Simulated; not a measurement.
# LuFe2Ge2 (I4/mmm): equation of state, part 3 of 4

How stiff is LuFe2Ge2 (I4/mmm)? Energies and pressures are computed at volumes on both sides of the relaxed cell and fitted.

DFT PBE, scalar-relativistic, plane waves, PAW. Earlier steps stand in the parts before.

## Step 4: Volume × 0.960

input.yaml reads:

```yaml
crystal:
  lattice:
    - [-1.9344224538, 1.9344224538, 5.0513107787]
    - [1.9344224538, -1.9344224538, 5.0513107787]
    - [1.9344224538, 1.9344224538, -5.0513107787]
  atoms:
    - { symbol: Lu, position: [0.0, 0.0, 0.0] }
    - { symbol: Fe, position: [0.75, 0.25, 0.5], spin: 1.08 }
    - { symbol: Fe, position: [0.25, 0.75, 0.5], spin: 1.08 }
    - { symbol: Ge, position: [0.3763141378, 0.3763141378, 0.0] }
    - { symbol: Ge, position: [0.6236858622, 0.6236858622, 0.0] }
basis:
  ecutwfc: 300
  ecutrho_ratio: 4
kpoints:
  mp_grid: { grid: [6, 6, 6] }
hamiltonian:
  xc: pbe
scf:
  occupations: { method: gaussian, width: 0.05 }
output:
  forces: true
  stress: true
  eigenvalues: true
  populations: true
magnetization:
  spin_polarized: true
relax:
  f_tol: 0.01
  max_steps: 40
  cell: { stress_tol: 0.1, fix: [volume] }
```

The run is started by

```bash
$ dft run input.yaml --threads 1 --pin off --max-ram 2560MiB --backend cpu --events-out ev --progress --plain --runs-dir out
```

Standard output:

```text
Warning: basis.ecutwfc = 300 eV is below the records' recommended 420 eV, and the density's cutoff is lower with it unless basis.ecutrho_ratio is high enough to keep the records' density cutoff: compare with a run at a higher cutoff
Warning: basis.ecutrho_ratio = 4 (ecutrho = 1200 eV) is below the records' recommended 1680 eV
Warning: RAYON_NUM_THREADS=1 ignored (pool sized by the plan → 1); use --threads N
basis.fft_grid_basis auto: the FFT boxes are laid along the combinations [[1, 0, 1], [0, 1, 1], [0, 0, 1]] of the cell's own vectors, 3.869, 3.869 and 5.745 Å long. The dense box has 24×24×36 points. Along the cell's own vectors, as sized, it would have 36×36×36, 2.25 times as many. Of the 16 symmetry operations that the crystal satisfies within crystal.symmetry.tolerance (time reversal apart; of a slab, those that keep its plane) the dense box along the cell's own vectors carries 16, and the one as laid loses 12 of those. basis.fft_grid_basis: typed keeps the cell's own vectors: state it where this run's energies or levels are differenced outside the engine with another run's, or held beside a run that keeps those vectors.
Lu: projections on atomic orbitals take those of the free atom [Kr 4d10] 4f14 5s2 5p6 5d1 6s2, of charge +0.00 (hamiltonian.pseudopotentials.projection_atoms); the dataset's partial waves leave at most 5.1e-5 of an orbital's norm unspanned inside its sphere
Engine: dft, aarch64-unknown-linux-gnu
Pseudopotentials: kind: paw
Pseudopotential: Lu, paw, valence charge 25, recommended cutoff 420 eV (normal), Lu.paw
Pseudopotential: Fe, paw, valence charge 16, recommended cutoff 420 eV (normal), Fe.paw
Pseudopotential: Ge, paw, valence charge 14, recommended cutoff 420 eV (normal), Ge.paw
Functional definition: PBE
  parameter kappa = 0.804
  parameter beta = 0.06672455060314922
  exchange = pbe_x(kappa = kappa, mu = beta*pi^2/3)
  correlation = pbe_c(beta = beta)
Crystal: 5 atoms, lattice volume = 75.608 Å³
Basis set: ecut = 300 eV, 907 PW (Γ), FFT grids on a1+a3, a2+a3, a3, exchange–correlation on 48×48×72 points (8 copies of the dense FFT grid, shifted against one another)
Bands: 53, of which v1, the nominal top of the filled ones, is band 43 counted from 1 (42 counted from 0)
Symmetry: 16 space group operations
Space group: I4/mmm (ITA 139), of the structure as read, at distance tolerance 4.2e-5 Å
Magnetic group: BNS 139.531 (UNI 1191), of the structure as read, at distance tolerance 4.2e-5 Å
k-points: 30 of 216
Non-local potential: Lu, projectors of the file, l = 0: 3, l = 1: 2, l = 2: 2, l = 3: 3
Non-local potential: Fe, projectors of the file, l = 0: 3, l = 1: 2, l = 2: 3, l = 3: 1
Non-local potential: Ge, projectors of the file, l = 0: 2, l = 1: 2, l = 2: 3, l = 3: 1
PAW form: soft (Blöchl's): semilocal exchange-correlation on the pseudo side does not see the compensation charge
PAW one-centre angular grid: Lu, 590 points (default); XC on 64 Gauss nodes
PAW one-centre angular grid: Fe, 590 points (default); XC on 64 Gauss nodes
PAW one-centre angular grid: Ge, 590 points (default); XC on 64 Gauss nodes
Initial density: superposition of atomic densities (chi_scale 0.1, normalization cell, long waves kept (reshape's long-wave potential 0.00 eV rms))
Starting moments: Σ|m| = 2.16 μB on 2 of 5 sites
Initial wavefunctions: pseudopotential atomic-orbital guess
Functional: x = pbe(κ = 0.804, μ = 0.2195149727645171), c = pbe(β = 0.06672455060314922)
SCF iter   1: F=—  HF=-32285.228178 eV  |F-HF|=—  |Δ(HF+E_count)|=         —  Δρ=6.59e-2 (↑5.66e-2 ↓6.59e-2)  dr2=8.63e0  dr2_m=8.86e-2  M=2.088 μB ∫|m|=2.346 μB  β_m=0.30  ethr=3.10e-3  ⟨swp⟩=4.7  Hψ=9330  notcnv=0  defer=19
Mixer restart at iter 1: flushing history
preconditioner: auto → Kerker (q_TF=auto, 2.782 Å⁻¹)  [metal: Δε(μ)=0.004 eV  Ē_g=15.340 eV  σ=0.050 eV  W_gap=0.04  n_scr=32 (ndim 8)  ℏωp=35.0 eV  f_vac=0.000  D(μ)=6.04/eV (n_scr^D=78)]
spin=Collinear: Kerker preconditioning applied to the charge; magnetization (m = ρ↑ − ρ↓) channel mixes plain (no charge-response kernel on spin).
SCF iter   2: F=—  HF=-32282.037678 eV  |F-HF|=—  |Δ(HF+E_count)|=    3.19e0  Δρ=1.79e-2 (↑1.74e-2 ↓1.79e-2)  dr2=5.35e-1  dr2_m=6.01e-2  M=2.033 μB ∫|m|=2.344 μB  β_m=0.32  ethr=3.10e-3  ⟨swp⟩=2.2  Hψ=6416  notcnv=0  defer=253
SCF iter   3: F=—  HF=-32282.644573 eV  |F-HF|=—  |Δ(HF+E_count)|=   6.07e-1  Δρ=1.64e-2 (↑1.64e-2 ↓1.31e-2)  dr2=6.06e-1  dr2_m=2.63e-2  M=1.974 μB ∫|m|=2.317 μB  β_m=0.66  ethr=6.30e-4  ⟨swp⟩=2.0  Hψ=4036  notcnv=0  defer=248
SCF iter   4: F=—  HF=-32284.189205 eV  |F-HF|=—  |Δ(HF+E_count)|=    1.54e0  Δρ=1.25e-2 (↑8.58e-3 ↓1.25e-2)  dr2=7.42e-1  dr2_m=3.55e-3  M=1.858 μB ∫|m|=2.224 μB  β_m=0.83  ethr=6.30e-4  ⟨swp⟩=2.8  Hψ=6123  notcnv=0  defer=249
SCF iter   5: F=—  HF=-32284.229478 eV  |F-HF|=—  |Δ(HF+E_count)|=   4.03e-2  Δρ=4.50e-3 (↑3.93e-3 ↓4.50e-3)  dr2=7.42e-2  dr2_m=1.53e-3  M=1.796 μB ∫|m|=2.154 μB  β_m=0.68  ethr=6.30e-4  ⟨swp⟩=2.3  Hψ=5175  notcnv=0  defer=243
SCF iter   6: F=—  HF=-32284.171587 eV  |F-HF|=—  |Δ(HF+E_count)|=         —  Δρ=6.63e-3 (↑6.63e-3 ↓1.60e-3)  dr2=2.95e-2  dr2_m=7.12e-3  M=1.704 μB ∫|m|=2.046 μB  β_m=0.68  ethr=8.73e-5  ⟨swp⟩=3.0  Hψ=6792  notcnv=0  defer=247
Mixer restart at iter 6: flushing history
SCF iter   7: F=—  HF=-32284.181492 eV  |F-HF|=—  |Δ(HF+E_count)|=   9.91e-3  Δρ=2.03e-3 (↑1.60e-3 ↓2.03e-3)  dr2=5.46e-3  dr2_m=2.23e-4  M=1.717 μB ∫|m|=2.055 μB  β_m=0.59  ethr=3.47e-5  ⟨swp⟩=2.2  Hψ=6054  notcnv=0  defer=247
SCF iter   8: F=—  HF=-32284.175292 eV  |F-HF|=—  |Δ(HF+E_count)|=   6.20e-3  Δρ=1.37e-3 (↑1.37e-3 ↓5.48e-4)  dr2=2.45e-3  dr2_m=1.75e-4  M=1.717 μB ∫|m|=2.053 μB  β_m=0.58  ethr=6.42e-6  ⟨swp⟩=3.0  Hψ=6892  notcnv=0  defer=238
SCF iter   9: F=—  HF=-32284.175384 eV  |F-HF|=—  |Δ(HF+E_count)|=   9.17e-5  Δρ=6.51e-4 (↑6.51e-4 ↓4.58e-4)  dr2=9.24e-4  dr2_m=1.14e-5  M=1.720 μB ∫|m|=2.055 μB  β_m=0.69  ethr=2.88e-6  ⟨swp⟩=2.0  Hψ=5556  notcnv=0  defer=238
SCF iter  10: F=—  HF=-32284.175482 eV  |F-HF|=—  |Δ(HF+E_count)|=   9.78e-5  Δρ=3.79e-4 (↑3.79e-4 ↓2.38e-4)  dr2=1.31e-4  dr2_m=5.10e-6  M=1.723 μB ∫|m|=2.057 μB  β_m=0.62  ethr=1.09e-6  ⟨swp⟩=2.0  Hψ=5205  notcnv=0  defer=238
SCF iter  11: F=—  HF=-32284.175432 eV  |F-HF|=—  |Δ(HF+E_count)|=   4.97e-5  Δρ=1.22e-4 (↑1.22e-4 ↓8.88e-5)  dr2=2.26e-5  dr2_m=2.72e-7  M=1.723 μB ∫|m|=2.057 μB  β_m=0.72  ethr=1.54e-7  ⟨swp⟩=2.0  Hψ=5286  notcnv=0  defer=238
SCF iter  12: F=—  HF=-32284.175425 eV  |F-HF|=—  |Δ(HF+E_count)|=   7.14e-6  Δρ=5.17e-5 (↑4.77e-5 ↓5.17e-5)  dr2=8.79e-6  dr2_m=7.92e-9  M=1.723 μB ∫|m|=2.057 μB  β_m=0.83  ethr=2.66e-8  ⟨swp⟩=2.1  Hψ=5079  notcnv=0  defer=238
SCF iter  13: F=—  HF=-32284.175425 eV  |F-HF|=—  |Δ(HF+E_count)|=   1.56e-7  Δρ=8.49e-6 (↑8.49e-6 ↓7.86e-6)  dr2=6.68e-7  dr2_m=1.19e-9  M=1.723 μB ∫|m|=2.057 μB  β_m=0.90  ethr=1.03e-8  ⟨swp⟩=2.0  Hψ=3847  notcnv=0  defer=238
SCF iter  14: F=—  HF=-32284.175425 eV  |F-HF|=—  |Δ(HF+E_count)|=   3.90e-8  Δρ=9.10e-6 (↑8.00e-6 ↓9.10e-6)  dr2=1.46e-8  dr2_m=4.74e-8  M=1.723 μB ∫|m|=2.057 μB  β_m=0.95  ethr=7.86e-10  ⟨swp⟩=2.0  Hψ=5614  notcnv=0  defer=238
SCF iter  15: F=-32284.175425 eV  HF=-32284.175425 eV  |F-HF|=9.25e-8  |Δ(HF+E_count)|=   6.37e-9  Δρ=6.87e-6 (↑5.23e-6 ↓6.87e-6)  dr2=1.00e-7  dr2_m=6.24e-10  M=1.723 μB ∫|m|=2.057 μB  ethr=1.72e-11  ⟨swp⟩=7.5  Hψ=12390  notcnv=0
SCF 1 converged in 15 iterations: F = -32284.175425 eV  dr2 = 1.00e-7
relax step   1: F+E_penalty+E_count = -32284.17542470 eV  Δ(F+E_penalty+E_count) = +0.000e0 eV  max|allowed force component| = 5.050e-2 eV/Å  Δτ_max = 0.0000 Å  P = +5.428 GPa  Ω = 75.608 Å³  fix = [volume]  reactions: volume +5.428 GPa  (15 SCF iters, dr2 threshold 1.00e-7 eV, accepted)
[... from here on, the SCF cycles and remarks between the steps are left out ...]
relax step   2: F+E_penalty+E_count = -32284.17563075 eV  Δ(F+E_penalty+E_count) = -2.060e-4 eV  max|allowed force component| = 1.373e-2 eV/Å  Δτ_max = 0.0001 Å  P = +5.338 GPa  Ω = 75.608 Å³  energy of the carried Pulay correction = -1.688e-15 eV  fix = [volume]  reactions: volume +5.338 GPa  (9 SCF iters, dr2 threshold 5.00e-7 eV, accepted)
relax step   3: F+E_penalty+E_count = -32284.17601714 eV  Δ(F+E_penalty+E_count) = -3.864e-4 eV  max|allowed force component| = 1.014e-2 eV/Å  Δτ_max = 0.0003 Å  P = +5.377 GPa  Ω = 75.608 Å³  energy of the carried Pulay correction = -1.688e-15 eV  fix = [volume]  reactions: volume +5.377 GPa  (9 SCF iters, dr2 threshold 5.00e-7 eV, accepted)
relax step   4: F+E_penalty+E_count = -32284.17602325 eV  Δ(F+E_penalty+E_count) = -6.112e-6 eV  max|allowed force component| = 2.083e-3 eV/Å  Δτ_max = 0.0005 Å  P = +5.371 GPa  Ω = 75.608 Å³  energy of the carried Pulay correction = +3.376e-15 eV  fix = [volume]  reactions: volume +5.371 GPa  (9 SCF iters, dr2 threshold 6.43e-9 eV, accepted)
relax step   5: F+E_penalty+E_count = -32284.17335521 eV  Δ(F+E_penalty+E_count) = +2.668e-3 eV  max|allowed force component| = 4.248e-3 eV/Å  Δτ_max = 0.0000 Å  P = +5.405 GPa  Ω = 75.608 Å³  fix = [volume]  reactions: volume +5.405 GPa  stress off target by 1.28e-1 GPa on what of the cell is left free  SCF on the basis re-selected at this cell (its energy is not comparable with the rows above)  (9 SCF iters)
relax step   6: F+E_penalty+E_count = -32284.17320296 eV  Δ(F+E_penalty+E_count) = +1.523e-4 eV  max|allowed force component| = 2.058e-4 eV/Å  Δτ_max = 0.0007 Å  P = +5.404 GPa  Ω = 75.608 Å³  energy of the carried Pulay correction = -1.791e-4 eV  fix = [volume]  reactions: volume +5.404 GPa  (9 SCF iters, dr2 threshold 4.11e-8 eV, accepted)
relax step   7: F+E_penalty+E_count = -32284.17302755 eV  Δ(F+E_penalty+E_count) = +1.754e-4 eV  max|allowed force component| = 1.178e-3 eV/Å  Δτ_max = 0.0000 Å  P = +5.396 GPa  Ω = 75.608 Å³  fix = [volume]  reactions: volume +5.396 GPa  stress off target by 7.08e-2 GPa on what of the cell is left free  SCF on the basis re-selected at this cell (its energy is not comparable with the rows above)  (11 SCF iters)
basis re-selected at this cell: Δ(F+E_penalty+E_count) = +1.754e-4 eV, ΔP = -0.009 GPa vs the last step (what re-selecting the basis moved, of the pressure what is left beyond the Pulay correction that the steps carried, after the strain that the cell walked since its last selection, with what the two solves' SCF thresholds leave and, on support functions, any second-order correction that the steps lacked; it is no measure of the basis error at this ecutwfc). This SCF's stress stands 7.08e-2 GPa from its target on what of the cell is left free (relax.cell.stress_tol is 1.00e-1 GPa) and its largest allowed force component is 1.18e-3 eV/Å (relax.f_tol is 1.00e-2 eV/Å): within both
SCF converged after 11 iterations
Magnetization: 1.7185 μB (43.3592 up, 41.6408 down)
Absolute magnetization: 2.0550 μB (∫|ρ↑−ρ↓|, with the PAW one-centre terms)
Spin contamination: 0.0567 ħ² per cell (⟨S²⟩ above its minimum at these occupations)
Per-site moments (μB) at R_I (Å): [(-0.01561521331671911, 1.2408666620383222), (0.892006651184959, 0.9563646478633496), (0.8920066511849589, 0.9563646478633496), (-0.029027715258359527, 0.9563646478633496), (-0.029027715258359572, 0.9563646478633496)]
Free energy (F): -32284.173028 eV
Harris-Foulkes:  -32284.173028 eV  (|F-HF|=1.53e-10)
Internal energy: -32284.168066 eV  (E = F + TS)
E sigma→0 (E₀):  -32284.170547 eV
Entropy (-TS):   -0.004962 eV (-0.992 meV/atom)
Fermi energy:    16.608052 eV
--- Per-component energies (eV) ---
  E_band       = -486.666376
  E_kinetic    = 1358.880127
  E_local      = -14655.035675  (includes V_loc(G=0)·N_el)
  E_nonlocal   = 1876.996798
  E_hartree    = 6276.918130
  E_xc         = -610.575207
  E_vxc        = -698.650001  (∫ρ·V_xc dr)
  E_paw        = -14170.934931  (= ΣΔE_a)
  E_vpaw       = -922.687523  (= ΣTr[D̂ρ^β])
  E_aug_tail   = -0.005502  (compensation charges beyond the density's cutoff)
  E_ewald      = -12360.411806
  E_smearing   = -0.004962  (= −TS)
  E_closure    = -0.000000  (closes the sum)
  Σ components = -32284.173028   (vs F -32284.173028, Δ=0.00e0)
--- Forces (eV/Å), atoms counted from 1 ---
  atom   1  Lu     0.00000000     0.00000000     0.00000000
  atom   2  Fe    -0.00000000    -0.00000000     0.00000000
  atom   3  Fe    -0.00000000    -0.00000000     0.00000000
  atom   4  Ge     0.00000000    -0.00000000    -0.00117775
  atom   5  Ge    -0.00000000     0.00000000     0.00117775
  max |Σ_I F_I| component: 6.07e-18 eV/Å
--- Stress (GPa, compression-positive) ---
        5.360377      -0.000000       0.000000
       -0.000000       5.360377      -0.000000
        0.000000       0.000000       5.466601
  P = ⅓ Tr σ = 5.3958 GPa (53.958 kbar)
--- Band table (eV; the first three rows and the last of 60) ---
  k-point 0 ↑: bands = ["-70.6261", "-70.6079", "-39.4868", "-36.7376", "-36.7137", "-36.6989", "-36.6989", "-36.6121", "-36.6121", "-10.2062", "-10.2062", "-10.1042", "-7.8267", "-7.7508", "-7.7508", "-7.6962", "-7.6848", "-7.6829", "-7.6829", "-7.6728", "-7.6508", "-7.6106", "4.7265", "8.8700", "10.6989", "11.6081", "11.6081", "11.6475", "11.6697", "11.6803", "11.6803", "11.7186", "13.3111", "13.3111", "13.7410", "14.0423", "14.8820", "14.8820", "15.5690", "15.6339", "15.9610", "15.9610", "16.1286", "16.1907", "16.9688", "19.0171", "19.0171", "19.9921", "20.0856", "21.5757", "22.4262", "22.4291", "22.7368"]
[... 3 lines left out ...]
--- Relaxed structure (5 steps of the walk, 5 accepted, 2 SCFs on fresh bases) ---
  F+E_penalty+E_count = -32284.17302755 eV   max|allowed force component| = 1.178e-3 eV/Å   (the final SCF, on the basis selected at the relaxed cell)
  cell:  # Å, volume = 75.6078 Å³
    - [-1.936095194111533, 1.936095194111533, 5.042586123947407]
    - [1.936095194111533, -1.936095194111533, 5.042586123947407]
    - [1.936095194111533, 1.936095194111533, -5.042586123947407]
  atoms:
    - { symbol: Lu, position: [1.3414861755503351e-21, 1.3414861755503613e-21, 4.3723215352580825e-35] }
    - { symbol: Fe, position: [0.7500000000000001, 0.24999999999999997, 0.5000000000000001] }
    - { symbol: Fe, position: [0.24999999999999997, 0.7500000000000001, 0.5000000000000001] }
    - { symbol: Ge, position: [0.3764685570590821, 0.3764685570590821, -2.830137486161113e-35] }
    - { symbol: Ge, position: [0.6235314429409179, 0.6235314429409179, -2.607264325922682e-35] }
--- Löwdin populations: 5 sites ---
  site symbol       q [e]    m [muB]
     0     Lu     24.7458    -0.0301
     1     Fe     15.6239     0.9377
     2     Fe     15.6239     0.9377
     3     Ge     14.3188    -0.0588
     4     Ge     14.3188    -0.0588
  spilling = 0.004338 (of n_electrons = 85.000000)
```

Run time: 92 s. Hardware: 1 thread of Arm Neoverse V1, shared host; peak memory 0.46 GiB.

Step by step:

```csv
step,energy from step 1 (meV/atom),largest force component (eV/Å),pressure (GPa),volume (Å³/atom)
1,0.0,0.051,5.43,15.122
2,0.0,0.014,5.34,15.122
3,-0.1,0.010,5.38,15.122
4,-0.1,0.002,5.37,15.122
5,0.4,0.004,5.40,15.122
6,0.4,0.000,5.40,15.122
7,0.5,0.001,5.40,15.122
```

Step 1 is the start. Step 5 repeats a cell on a basis chosen anew, so the energy can jump there without a move. Step 7 repeats the geometry before it on a plane-wave basis chosen anew for the final cell, which leaves the energy as it was.

This gives: volume 15.122 Å³/atom, pressure 5.40 GPa, no gap, moments in the atoms' spheres Fe 0.89 μB.

[end of part 3 of 4]
